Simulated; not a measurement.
**C2H4ClFSi: vertical energies of changing the electron count, by script**

What does it cost to change the electron count of C2H4ClFSi? Aim: vertical energies of changing the electron count, for C2H4ClFSi, run from a script. SMILES: FC1(Cl)C[SiH2]1.

Computed with an electronic-structure code through its Python package. Level of theory: PBE0/def2-SVPD.

### 1 The system

Bond lengths: F1–C2 1.414 Å, C2–Cl3 1.747 Å, C2–C4 1.465 Å, C2–Si5 1.836 Å, C4–Si5 1.934 Å, C4–H6 1.086 Å, C4–H7 1.077 Å, Si5–H8 1.447 Å, Si5–H9 1.539 Å. Angles (14 of 18 angles, heavy atoms first): F1–C2–Cl3 113.2°, F1–C2–C4 116.1°, F1–C2–Si5 118.7°, Cl3–C2–C4 116.8°, Cl3–C2–Si5 115.1°, C4–C2–Si5 70.7°, C2–C4–Si5 63.6°, C2–Si5–C4 45.6°, C2–C4–H6 120.8°, C2–C4–H7 120.3°, Si5–C4–H6 111.3°, Si5–C4–H7 110.4°, C2–Si5–H8 120.7°, C2–Si5–H9 119.2°.

Input file c2h4clfsi.xyz:

```xyz
9

F     1.57440    0.07740    1.40280
C     0.83140   -0.35530    0.27970
Cl    1.56420   -1.70650   -0.55100
C     0.25310    0.69950   -0.55600
Si   -0.99880   -0.41800    0.40440
H     0.21460    1.72680   -0.20660
H     0.14780    0.55520   -1.61820
H    -1.78430   -1.12110   -0.58740
H    -1.71390    0.49570    1.41520
```

### 2 The code

File c2h4clfsi_ip.py:

```python
import dft as az


def energy_of(molecule, charge=0, unpaired=0):
    calc = (
        molecule.calculation()
        .basis(gaussian="def2-SVPD")
        .functional("pbe0")
    )
    if charge:
        calc = calc.charge(charge)
    if unpaired:
        calc = calc.spin("collinear", total=unpaired)
    report = calc.run(threads=1, backend="cpu").report
    if report["published_state_doubts"]:
        print("  doubts:", report["published_state_doubts"])
    return report["free_energy_ev"]

c2h4clfsi = az.Crystal.molecule_from_extxyz("c2h4clfsi.xyz")

parent = energy_of(c2h4clfsi, 0, 0)
cation = energy_of(c2h4clfsi, 1, 1)
print(f"E(N)   = {parent:.5f} eV")
print(f"E(N-1) = {cation:.5f} eV  (1 unpaired)")
print(f"vertical ionisation energy {cation - parent:.3f} eV")
anion = energy_of(c2h4clfsi, -1, 1)
print(f"E(N+1) = {anion:.5f} eV  (1 unpaired)")
print(f"vertical electron affinity {parent - anion:.3f} eV" + ("" if anion < parent else " (unbound in this basis)"))
print(f"fundamental gap IP - EA = {cation + anion - 2 * parent:.3f} eV")
```

### 3 The input behind the calls

The package turns the script's settings into the engine's input (first run):

```yaml
crystal:
  periodic: [false, false, false]
  atoms:
    - { symbol: F, position_ang: [1.5744, 0.0774, 1.4028] }
    - { symbol: C, position_ang: [0.8314, -0.3553, 0.2797] }
    - { symbol: Cl, position_ang: [1.5642, -1.7065, -0.551] }
    - { symbol: C, position_ang: [0.2531, 0.6995, -0.556] }
    - { symbol: Si, position_ang: [-0.9988, -0.418, 0.4044] }
    - { symbol: H, position_ang: [0.2146, 1.7268, -0.2066] }
    - { symbol: H, position_ang: [0.1478, 0.5552, -1.6182] }
    - { symbol: H, position_ang: [-1.7843, -1.1211, -0.5874] }
    - { symbol: H, position_ang: [-1.7139, 0.4957, 1.4152] }
basis:
  gaussian:
    orbitals: def2-SVPD
hamiltonian:
  xc: pbe0
```

### 4 Running it

Started as:

```console
> python c2h4clfsi_ip.py
```

The log of the run:

```text
E(N)   = -25232.23403 eV
E(N-1) = -25223.05040 eV  (1 unpaired)
vertical ionisation energy 9.184 eV
E(N+1) = -25231.67872 eV  (1 unpaired)
vertical electron affinity -0.555 eV (unbound in this basis)
fundamental gap IP - EA = 9.739 eV
```

It took 35 s on 1 thread of Arm Neoverse V2, shared host; peak memory 0.51 GiB.

### 5 What changed from run to run

The engine's inputs for the other runs:

Run 2, against run 1:

```diff
@@ -17,0 +18,4 @@
+magnetization:
+  spin_polarized: true
+  initial_magnetization: 1.0
+total_charge: 1.0
```

Run 3, against run 1:

```diff
@@ -17,0 +18,4 @@
+magnetization:
+  spin_polarized: true
+  initial_magnetization: 1.0
+total_charge: -1.0
```

### 6 The runs side by side

The 3 runs, in the order started:

| run | system | unpaired or total moment | energy (eV) | <S²> | SCF cycles | CPU time (s) |
| --- | --- | --- | --- | --- | --- | --- |
| 1 | C2H4ClFSi | not set | -25232.2340 | 0.00 | 17 | 4.5 |
| 2 | C2H4ClFSi, charge +1 | 1 | -25223.0504 | 0.76 | 29 | 13 |
| 3 | C2H4ClFSi, charge -1 | 1 | -25231.6787 | 0.75 | 39 | 17 |

Totals carry meaning only in balanced differences at one level of theory.

### 7 Summary of results

| quantity | value |
| --- | --- |
| vertical ionisation energy | 9.184 eV |
| vertical electron affinity | -0.555 eV |
| runs compared | 3 |

In words: The ionisation energy is a difference of two total energies at the neutral geometry. The added electron isn't bound in this basis, so the negative affinity reflects the basis as much as the molecule. At this unrelaxed geometry removing an electron costs 9.18 eV and an added one is unbound in this basis (by 0.56 eV). Notes:
- The geometry is a force-field or estimated start, not a minimum of this method, and the basis set is short of its limit. All parts are taken at fixed geometry, without zero-point energy. At an unrelaxed start these energies can be a whole eV from those at the minimum, and a small affinity can change sign.
- A negative electron affinity means that the anion is unbound here; its size hangs on the basis and tends to about zero as the basis grows, and so does its part in any gap built on it.
